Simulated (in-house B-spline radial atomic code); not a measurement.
**Ts⁴⁺: binding energies from hole states**

How much more does a second hole in Ts⁴⁺ cost because of the first?

Program: in-house B-spline radial atomic code version 1. Level of theory: Dirac-Hartree-Fock, average of configuration, Fermi nucleus, basis-set limit. These are calculated values, not measurements, unless marked.

## (1) What is computed

* element: tennessine (Z = 117)
* charge: +4
* electrons: 113
* configuration: [Rn] 5f14 6d10 7s2 7p1
* Hamiltonian: Dirac-Coulomb
* nucleus: Fermi, rms radius 6.129 fm

Outer shells as boxes (Hund's rule):

[Rn] 5f14 6d10 7s2 7p1
```
[Rn] core
5f [↑↓][↑↓][↑↓][↑↓][↑↓][↑↓][↑↓]
6d [↑↓][↑↓][↑↓][↑↓][↑↓]
7s [↑↓]
7p [↑ ][  ][  ]
```

The boxes draw the filling by Hund's rule, which heavy ions in jj coupling don't follow; these runs average over all states of the configuration.

The configuration is taken from the isoelectronic series, and need not be the lowest at this charge.

Settings of the run:

```ini
Z = 117
electrons = 113.0
configuration = [Rn] 5f14 6d10 7s2 7p1
hamiltonian = dirac
method = hf
spin_polarised = False
nucleus = fermi
rms_radius = 6.128898200322215
mass_number = 294
atomic_mass = 294.21084
speed_of_light = 137.035999084
```

The reference is known from an earlier run: -53488.994998 hartree in all. Up to eight levels, counted from the top:

```
orbital  occupation  energy (eV)  <r> (bohr)
  5f5/2           6      -201.46      0.6202
  5f7/2           8      -192.05      0.6342
  6p3/2           4      -145.70       1.084
  6d3/2           4      -80.975       1.282
  6d5/2           6      -74.573       1.358
  7s1/2           2      -66.327       1.797
  7p1/2    0.333333      -52.968       2.006
  7p3/2    0.666667      -40.833       2.497
```

Single holes known from earlier runs (ΔSCF): 3p1/2 11890.6 eV, 3p3/2 8457.43 eV, 4p1/2 3448.61 eV, 4d3/2 2026.65 eV, 4d5/2 1873.57 eV, 5s 1065.66 eV, 5d3/2 461.92 eV, 6p3/2 143.61 eV, 7p 44.667 eV.

## (2) The 3p1/2 and 6p3/2 holes

In configurations, a minus sign after the shell means j = l − 1/2 and a plus sign j = l + 1/2; the count of electrons follows.

The settings differ from step 1 so:

```diff
@@ -1,4 +1,4 @@
 Z = 117
-electrons = 113.0
-configuration = [Rn] 5f14 6d10 7s2 7p1
+electrons = 111.0
+configuration = 1s2 2s2 2p6 3s2 3p-1 3p+4 3d10 4s2 4p6 4d10 4f14 5s2 5p6 5d10 5f14 6s2 6p-2 6p+3 6d10 7s2 7p1
 hamiltonian = dirac
```

Main fields of the result record, rounded:

```text
{
  "status": "converged",
  "scf [iteration, energy, orbital gradient]": [
    [1, -53022.8506583, 5.63],
    [2, -53042.2138788, 0.471],
    [3, -53045.7305186, 0.195],
    [4, -53045.9501658, 0.0912],
    [5, -53045.9745372, 0.0153],
    [6, -53045.9767089, 0.00401],
    [7, -53045.9769567, 0.000669],
    [8, -53045.9769595, 5.7e-05],
    [9, -53045.9769596, 3.38e-06],
    [10, -53045.9769596, 2.85e-07]
  ],
  "energy [hartree]": {"total": -53045.9769596, "kinetic": 79662.9285918, "nuclear": -150113.105243, "coulomb": 18118.5804949, "exact_exchange": -714.380802849},
  "breit [hartree]": {"gaunt": 103.5744, "retardation": -10.31462, "frequency_dependence": -3.170914},
  "qed [hartree]": {"uehling": -43.40703, "wichmann_kroll": 2.792111},
  "recoil [hartree]": 0.04563438,
  "orbitals [hartree, bohr; first row names the columns]": [
    ["name", "occ", "eps", "<r>"],
    ["1s1/2", 2.0, -8002.4515, 0.008985],
    ["2s1/2", 2.0, -1680.5853, 0.036763],
    ["2p1/2", 2.0, -1642.65, 0.028066],
    ["2p3/2", 4.0, -1126.6262, 0.042343],
    ["3s1/2", 2.0, -464.14631, 0.09814],
    ["3p1/2", 1.0, -446.01874, 0.090408],
    ["3p3/2", 4.0, -318.1248, 0.11545],
    ["3d3/2", 4.0, -286.9345, 0.098186],
    ["3d5/2", 6.0, -267.18972, 0.10482],
    ["4s1/2", 2.0, -141.25825, 0.21024],
    ["4p1/2", 2.0, -131.33577, 0.20499],
    ["4p3/2", 4.0, -94.091052, 0.24974],
    ["4d3/2", 4.0, -78.680602, 0.24032],
    ["4d5/2", 6.0, -72.927948, 0.25183],
    ["4f5/2", 6.0, -52.755215, 0.23009],
    ["4f7/2", 8.0, -51.066994, 0.23528],
    ["5s1/2", 2.0, -41.90227, 0.41385],
    ["5p1/2", 2.0, -37.25229, 0.41822],
    ["5p3/2", 4.0, -26.213015, 0.50215],
    ["5d3/2", 4.0, -19.332102, 0.52338],
    ["5d5/2", 6.0, -17.773741, 0.54667],
    ["5f5/2", 6.0, -9.2896377, 0.60358],
    ["5f7/2", 8.0, -8.9270241, 0.61623],
    ["6s1/2", 2.0, -11.414025, 0.81601],
    ["6p1/2", 2.0, -9.5546529, 0.85764],
    ["6p3/2", 3.0, -6.7968007, 1.0498],
    ["6d3/2", 4.0, -4.2927953, 1.2122],
    ["6d5/2", 6.0, -3.9910578, 1.2802],
    ["7s1/2", 2.0, -3.502775, 1.6813],
    ["7p1/2", 0.33333, -2.9585393, 1.8344],
    ["7p3/2", 0.66667, -2.368989, 2.2267]
  ],
  "sum_r [bohr^k]": {"-1": 1284.441, "1": 51.73463, "2": 49.06171},
  "energy_minus_base [hartree]": 443.018038
}
```

Wall time 3.5 s (1 thread, shared host).

energy_minus_base is the energy less that of the reference run.

Radial density 4πr²n(r) and radial functions P(r) = rR(r):

```
r (bohr)      4πr²n    3p3/2    6p3/2    7p3/2
 0.00133      125.6   0.0469   0.0069   0.0032
 0.00210      172.1   0.1023   0.0150   0.0070
 0.00332      211.5   0.2175   0.0319   0.0148
 0.00524      222.9   0.4417   0.0647   0.0300
 0.00828      198.5   0.8373   0.1218   0.0564
  0.0131      178.8   1.4118   0.2025   0.0938
  0.0206      215.3   1.9225   0.2655   0.1229
  0.0326      234.6   1.6821   0.2007   0.0927
  0.0514      197.6  -0.0974  -0.0921  -0.0431
  0.0811      235.6  -2.5929  -0.3572  -0.1651
   0.128      177.7  -2.9750   0.0181   0.0107
   0.202      197.0  -1.1597   0.4817   0.2207
   0.319      94.91  -0.1229  -0.3342  -0.1652
   0.504      83.71  -0.0017  -0.4513  -0.1692
   0.795      37.82   0.0000   0.9627   0.4500
    1.26      17.08   0.0000   0.9541  -0.0630
    1.98      3.968   0.0000   0.2171  -0.8149
    3.13     0.2441   0.0000   0.0103  -0.4582
    4.94   0.001614   0.0000   0.0001  -0.0472
    7.79  1.393e-07   0.0000   0.0000  -0.0005
```

Clear maxima of the radial density (full grid of the record): 0.0052, 0.026, 0.081, 0.20 bohr.

X-ray form factor of the spherical density:

```
sinθ/λ (1/Å)  f (electrons)
           0        111.000
         0.1        107.573
         0.2         99.142
         0.3         89.169
         0.4         79.899
         0.6         65.323
         0.8         54.714
           1         46.681
         1.4         35.940
         1.8         29.122
         2.5         20.511
           4         12.380
           6          8.210
```

## (3) The 4p1/2 and 4d3/2 holes

Settings of the run:

```ini
Z = 117
electrons = 111.0
configuration = 1s2 2s2 2p6 3s2 3p6 3d10 4s2 4p-1 4p+4 4d-3 4d+6 4f14 5s2 5p6 5d10 5f14 6s2 6p6 6d10 7s2 7p1
hamiltonian = dirac
method = hf
spin_polarised = False
nucleus = fermi
rms_radius = 6.128898200322215
mass_number = 294
atomic_mass = 294.21084
speed_of_light = 137.035999084
```

Result record:

```text
{
  "status": "converged",
  "scf [iteration, energy, orbital gradient]": [
    [1, -53257.3131809, 5.15],
    [2, -53280.5972598, 0.565],
    [3, -53285.5317959, 0.155],
    [4, -53285.8226336, 0.074],
    [5, -53285.8521644, 0.0135],
    [6, -53285.8550304, 0.00516],
    [7, -53285.8554165, 0.000478],
    [8, -53285.8554174, 5.66e-05],
    [9, -53285.8554175, 2.36e-06],
    [10, -53285.8554175, 2.7e-07]
  ],
  "energy [hartree]": {"total": -53285.8554175, "kinetic": 80267.530187, "nuclear": -150956.090497, "coulomb": 18121.4879834, "exact_exchange": -718.783090661},
  "breit [hartree]": {"gaunt": 105.1775, "retardation": -10.44665, "frequency_dependence": -3.114717},
  "qed [hartree]": {"uehling": -43.60291, "wichmann_kroll": 2.807472},
  "recoil [hartree]": 0.04478388,
  "orbitals [hartree, bohr; first row names the columns]": [
    ["name", "occ", "eps", "<r>"],
    ["1s1/2", 2.0, -7996.9874, 0.0089866],
    ["2s1/2", 2.0, -1677.6935, 0.036785],
    ["2p1/2", 2.0, -1639.8162, 0.028059],
    ["2p3/2", 4.0, -1124.0484, 0.042377],
    ["3s1/2", 2.0, -463.94437, 0.098292],
    ["3p1/2", 2.0, -444.3643, 0.090422],
    ["3p3/2", 4.0, -317.87922, 0.11572],
    ["3d3/2", 4.0, -286.65331, 0.098576],
    ["3d5/2", 6.0, -266.58481, 0.10519],
    ["4s1/2", 2.0, -141.70203, 0.21058],
    ["4p1/2", 1.0, -132.1487, 0.20601],
    ["4p3/2", 4.0, -94.888051, 0.24994],
    ["4d3/2", 3.0, -79.239977, 0.24189],
    ["4d5/2", 6.0, -73.806531, 0.25198],
    ["4f5/2", 6.0, -53.528286, 0.2303],
    ["4f7/2", 8.0, -52.10332, 0.23551],
    ["5s1/2", 2.0, -42.547502, 0.41241],
    ["5p1/2", 2.0, -37.827645, 0.41642],
    ["5p3/2", 4.0, -26.706913, 0.49883],
    ["5d3/2", 4.0, -19.727991, 0.51915],
    ["5d5/2", 6.0, -18.200476, 0.5425],
    ["5f5/2", 6.0, -9.666828, 0.59448],
    ["5f7/2", 8.0, -9.3002415, 0.60686],
    ["6s1/2", 2.0, -11.657415, 0.81107],
    ["6p1/2", 2.0, -9.7286199, 0.85069],
    ["6p3/2", 4.0, -6.901404, 1.0406],
    ["6d3/2", 4.0, -4.3551903, 1.1986],
    ["6d5/2", 6.0, -4.0834746, 1.2607],
    ["7s1/2", 2.0, -3.53408, 1.6669],
    ["7p1/2", 0.33333, -2.9754701, 1.8227],
    ["7p3/2", 0.66667, -2.3864372, 2.2099]
  ],
  "sum_r [bohr^k]": {"-1": 1291.651, "1": 51.97874, "2": 49.15712},
  "energy_minus_base [hartree]": 203.13958
}
```

Run time: 3.4 s. Hardware: 1 thread, shared host.

## (4) The 4d5/2 and 7p holes

Settings of the run:

```ini
Z = 117
electrons = 111.0
configuration = 1s2 2s2 2p6 3s2 3p6 3d10 4s2 4p6 4d-4 4d+5 4f14 5s2 5p6 5d10 5f14 6s2 6p6 6d10 7s2
hamiltonian = dirac
method = hf
spin_polarised = False
nucleus = fermi
rms_radius = 6.128898200322215
mass_number = 294
atomic_mass = 294.21084
speed_of_light = 137.035999084
```

Result record:

```text
{
  "status": "converged",
  "scf [iteration, energy, orbital gradient]": [
    [1, -53393.4409968, 4.97],
    [2, -53415.1312899, 0.404],
    [3, -53417.8122879, 0.177],
    [4, -53418.0195858, 0.0785],
    [5, -53418.0465866, 0.0138],
    [6, -53418.0486154, 0.00326],
    [7, -53418.0487662, 0.000734],
    [8, -53418.0487715, 5.99e-05],
    [9, -53418.0487716, 2.33e-06],
    [10, -53418.0487716, 2.5e-07]
  ],
  "energy [hartree]": {"total": -53418.0487716, "kinetic": 80560.678754, "nuclear": -151549.989758, "coulomb": 18299.4464735, "exact_exchange": -728.184240568},
  "breit [hartree]": {"gaunt": 105.8902, "retardation": -10.5029, "frequency_dependence": -3.080175},
  "qed [hartree]": {"uehling": -43.67769, "wichmann_kroll": 2.813394},
  "recoil [hartree]": 0.044312,
  "orbitals [hartree, bohr; first row names the columns]": [
    ["name", "occ", "eps", "<r>"],
    ["1s1/2", 2.0, -7992.5667, 0.0089872],
    ["2s1/2", 2.0, -1674.2579, 0.036793],
    ["2p1/2", 2.0, -1636.438, 0.028064],
    ["2p3/2", 4.0, -1120.6749, 0.042388],
    ["3s1/2", 2.0, -461.19887, 0.09835],
    ["3p1/2", 2.0, -441.78787, 0.090386],
    ["3p3/2", 4.0, -315.21864, 0.11582],
    ["3d3/2", 4.0, -284.07131, 0.098578],
    ["3d5/2", 6.0, -263.80563, 0.1054],
    ["4s1/2", 2.0, -140.00581, 0.21104],
    ["4p1/2", 2.0, -130.24203, 0.206],
    ["4p3/2", 4.0, -93.029451, 0.25088],
    ["4d3/2", 4.0, -77.742081, 0.24173],
    ["4d5/2", 5.0, -72.00798, 0.25443],
    ["4f5/2", 6.0, -51.870483, 0.23202],
    ["4f7/2", 8.0, -50.06893, 0.23729],
    ["5s1/2", 2.0, -41.477773, 0.41505],
    ["5p1/2", 2.0, -36.860295, 0.41945],
    ["5p3/2", 4.0, -25.839272, 0.50325],
    ["5d3/2", 4.0, -18.96406, 0.52548],
    ["5d5/2", 6.0, -17.392688, 0.54838],
    ["5f5/2", 6.0, -8.9701323, 0.60707],
    ["5f7/2", 8.0, -8.6020673, 0.62064],
    ["6s1/2", 2.0, -11.184189, 0.82135],
    ["6p1/2", 2.0, -9.3001461, 0.86285],
    ["6p3/2", 4.0, -6.5598827, 1.0607],
    ["6d3/2", 4.0, -4.095024, 1.2295],
    ["6d5/2", 6.0, -3.8333035, 1.2982],
    ["7s1/2", 2.0, -3.3638924, 1.7023]
  ],
  "sum_r [bohr^k]": {"-1": 1296.729, "1": 50.95634, "2": 46.30588},
  "energy_minus_base [hartree]": 70.9462261
}
```

It took 3.1 s on 1 thread, shared host.

## (5) The 3p3/2 and 7p holes

Settings of the run:

```ini
Z = 117
electrons = 111.0
configuration = 1s2 2s2 2p6 3s2 3p-2 3p+3 3d10 4s2 4p6 4d10 4f14 5s2 5p6 5d10 5f14 6s2 6p6 6d10 7s2
hamiltonian = dirac
method = hf
spin_polarised = False
nucleus = fermi
rms_radius = 6.128898200322215
mass_number = 294
atomic_mass = 294.21084
speed_of_light = 137.035999084
```

Result record:

```text
{
  "status": "converged",
  "scf [iteration, energy, orbital gradient]": [
    [1, -53153.040754, 4.86],
    [2, -53172.7352733, 0.431],
    [3, -53175.8662345, 0.182],
    [4, -53176.069644, 0.0846],
    [5, -53176.0934872, 0.0149],
    [6, -53176.0954444, 0.00352],
    [7, -53176.0956582, 0.000698],
    [8, -53176.0956611, 6.24e-05],
    [9, -53176.0956611, 2.49e-06],
    [10, -53176.0956611, 2.79e-07]
  ],
  "energy [hartree]": {"total": -53176.0956611, "kinetic": 80288.003665, "nuclear": -150938.621634, "coulomb": 18194.4343111, "exact_exchange": -719.912002812},
  "breit [hartree]": {"gaunt": 104.8041, "retardation": -10.32416, "frequency_dependence": -2.926943},
  "qed [hartree]": {"uehling": -43.69484, "wichmann_kroll": 2.814},
  "recoil [hartree]": 0.04433354,
  "orbitals [hartree, bohr; first row names the columns]": [
    ["name", "occ", "eps", "<r>"],
    ["1s1/2", 2.0, -7997.6324, 0.0089866],
    ["2s1/2", 2.0, -1678.0764, 0.036782],
    ["2p1/2", 2.0, -1640.7214, 0.02805],
    ["2p3/2", 4.0, -1124.2023, 0.042396],
    ["3s1/2", 2.0, -463.02923, 0.098193],
    ["3p1/2", 2.0, -444.26898, 0.090226],
    ["3p3/2", 3.0, -317.28419, 0.11592],
    ["3d3/2", 4.0, -286.41706, 0.098309],
    ["3d5/2", 6.0, -265.84067, 0.10498],
    ["4s1/2", 2.0, -140.79485, 0.21044],
    ["4p1/2", 2.0, -131.06136, 0.20526],
    ["4p3/2", 4.0, -93.620886, 0.24973],
    ["4d3/2", 4.0, -78.298549, 0.24056],
    ["4d5/2", 6.0, -72.507973, 0.25215],
    ["4f5/2", 6.0, -52.464734, 0.23023],
    ["4f7/2", 8.0, -50.68738, 0.23568],
    ["5s1/2", 2.0, -41.57807, 0.41408],
    ["5p1/2", 2.0, -36.964774, 0.41834],
    ["5p3/2", 4.0, -25.888372, 0.50215],
    ["5d3/2", 4.0, -19.021144, 0.52396],
    ["5d5/2", 6.0, -17.459463, 0.54764],
    ["5f5/2", 6.0, -9.00711, 0.60464],
    ["5f7/2", 8.0, -8.6317268, 0.61834],
    ["6s1/2", 2.0, -11.192134, 0.8204],
    ["6p1/2", 2.0, -9.3102446, 0.86161],
    ["6p3/2", 4.0, -6.5643508, 1.0595],
    ["6d3/2", 4.0, -4.1006215, 1.2275],
    ["6d5/2", 6.0, -3.8409026, 1.2955],
    ["7s1/2", 2.0, -3.3649541, 1.7013]
  ],
  "sum_r [bohr^k]": {"-1": 1291.504, "1": 50.95405, "2": 46.16649},
  "energy_minus_base [hartree]": 312.899337
}
```

Run time: 3 s. Hardware: 1 thread, shared host.

## (6) The 5s and 5d3/2 holes

Settings of the run:

```ini
Z = 117
electrons = 111.0
configuration = 1s2 2s2 2p6 3s2 3p6 3d10 4s2 4p6 4d10 4f14 5s1 5p6 5d-3 5d+6 5f14 6s2 6p6 6d10 7s2 7p1
hamiltonian = dirac
method = hf
spin_polarised = False
nucleus = fermi
rms_radius = 6.128898200322215
mass_number = 294
atomic_mass = 294.21084
speed_of_light = 137.035999084
```

Result record:

```text
{
  "status": "converged",
  "scf [iteration, energy, orbital gradient]": [
    [1, -53403.6066278, 4.96],
    [2, -53428.007663, 0.502],
    [3, -53431.4393507, 0.159],
    [4, -53431.7080373, 0.0704],
    [5, -53431.7408935, 0.0132],
    [6, -53431.743726, 0.0045],
    [7, -53431.7439321, 0.000674],
    [8, -53431.7439372, 7.2e-05],
    [9, -53431.7439372, 3.3e-06],
    [10, -53431.7439372, 2.83e-07]
  ],
  "energy [hartree]": {"total": -53431.7439372, "kinetic": 80522.4349024, "nuclear": -151500.568286, "coulomb": 18273.4584827, "exact_exchange": -727.069035988},
  "breit [hartree]": {"gaunt": 105.8681, "retardation": -10.50531, "frequency_dependence": -3.086297},
  "qed [hartree]": {"uehling": -43.60582, "wichmann_kroll": 2.809285},
  "recoil [hartree]": 0.04428549,
  "orbitals [hartree, bohr; first row names the columns]": [
    ["name", "occ", "eps", "<r>"],
    ["1s1/2", 2.0, -7992.5378, 0.0089871],
    ["2s1/2", 2.0, -1674.0414, 0.036794],
    ["2p1/2", 2.0, -1636.249, 0.028062],
    ["2p3/2", 4.0, -1120.5165, 0.04239],
    ["3s1/2", 2.0, -461.0674, 0.098374],
    ["3p1/2", 2.0, -441.65824, 0.090402],
    ["3p3/2", 4.0, -315.16119, 0.11586],
    ["3d3/2", 4.0, -283.92539, 0.098619],
    ["3d5/2", 6.0, -263.7712, 0.10533],
    ["4s1/2", 2.0, -140.166, 0.21148],
    ["4p1/2", 2.0, -130.35012, 0.20628],
    ["4p3/2", 4.0, -93.441175, 0.25111],
    ["4d3/2", 4.0, -77.925133, 0.24249],
    ["4d5/2", 6.0, -72.286329, 0.25381],
    ["4f5/2", 6.0, -52.047466, 0.23271],
    ["4f7/2", 8.0, -50.386881, 0.23809],
    ["5s1/2", 1.0, -42.038951, 0.41688],
    ["5p1/2", 2.0, -37.073589, 0.41974],
    ["5p3/2", 4.0, -26.244063, 0.50388],
    ["5d3/2", 3.0, -19.443843, 0.52814],
    ["5d5/2", 6.0, -17.917441, 0.54861],
    ["5f5/2", 6.0, -9.3933639, 0.6049],
    ["5f7/2", 8.0, -9.122244, 0.61638],
    ["6s1/2", 2.0, -11.573875, 0.81489],
    ["6p1/2", 2.0, -9.67482, 0.85561],
    ["6p3/2", 4.0, -6.8645035, 1.046],
    ["6d3/2", 4.0, -4.331436, 1.2034],
    ["6d5/2", 6.0, -4.0626888, 1.2679],
    ["7s1/2", 2.0, -3.5213135, 1.673],
    ["7p1/2", 0.33333, -2.9688751, 1.8277],
    ["7p3/2", 0.66667, -2.3788241, 2.2173]
  ],
  "sum_r [bohr^k]": {"-1": 1296.304, "1": 51.90638, "2": 49.4626},
  "energy_minus_base [hartree]": 57.2510605
}
```

Wall time 3.5 s (1 thread, shared host).

## (7) What the holes cost

| two holes | ΔSCF (eV) | less the two single holes (eV) |
| --- | --- | --- |
| 3p1/2 and 6p3/2 | 12055.1 | 20.90 |
| 4p1/2 and 4d3/2 | 5527.71 | 52.45 |
| 4d5/2 and 7p | 1930.55 | 12.30 |
| 3p3/2 and 7p | 8514.42 | 12.33 |
| 5s and 5d3/2 | 1557.88 | 30.30 |

**Reading.** Two holes cost more than the sum of each, because the second electron leaves a more charged ion. The excess runs from 12.3 eV (4d5/2 and 7p) to 52.4 eV (4p1/2 and 4d3/2); it tends to be largest where both holes are compact. Two partly filled shells share a symmetry and can mix in the average, which may lower the energy, in these hole states: 3p1/2 and 6p3/2; 4p1/2 and 4d3/2; 3p1/2; 3p3/2; 4p1/2; 6p3/2. Values are for the free ion, measured from the vacuum level.
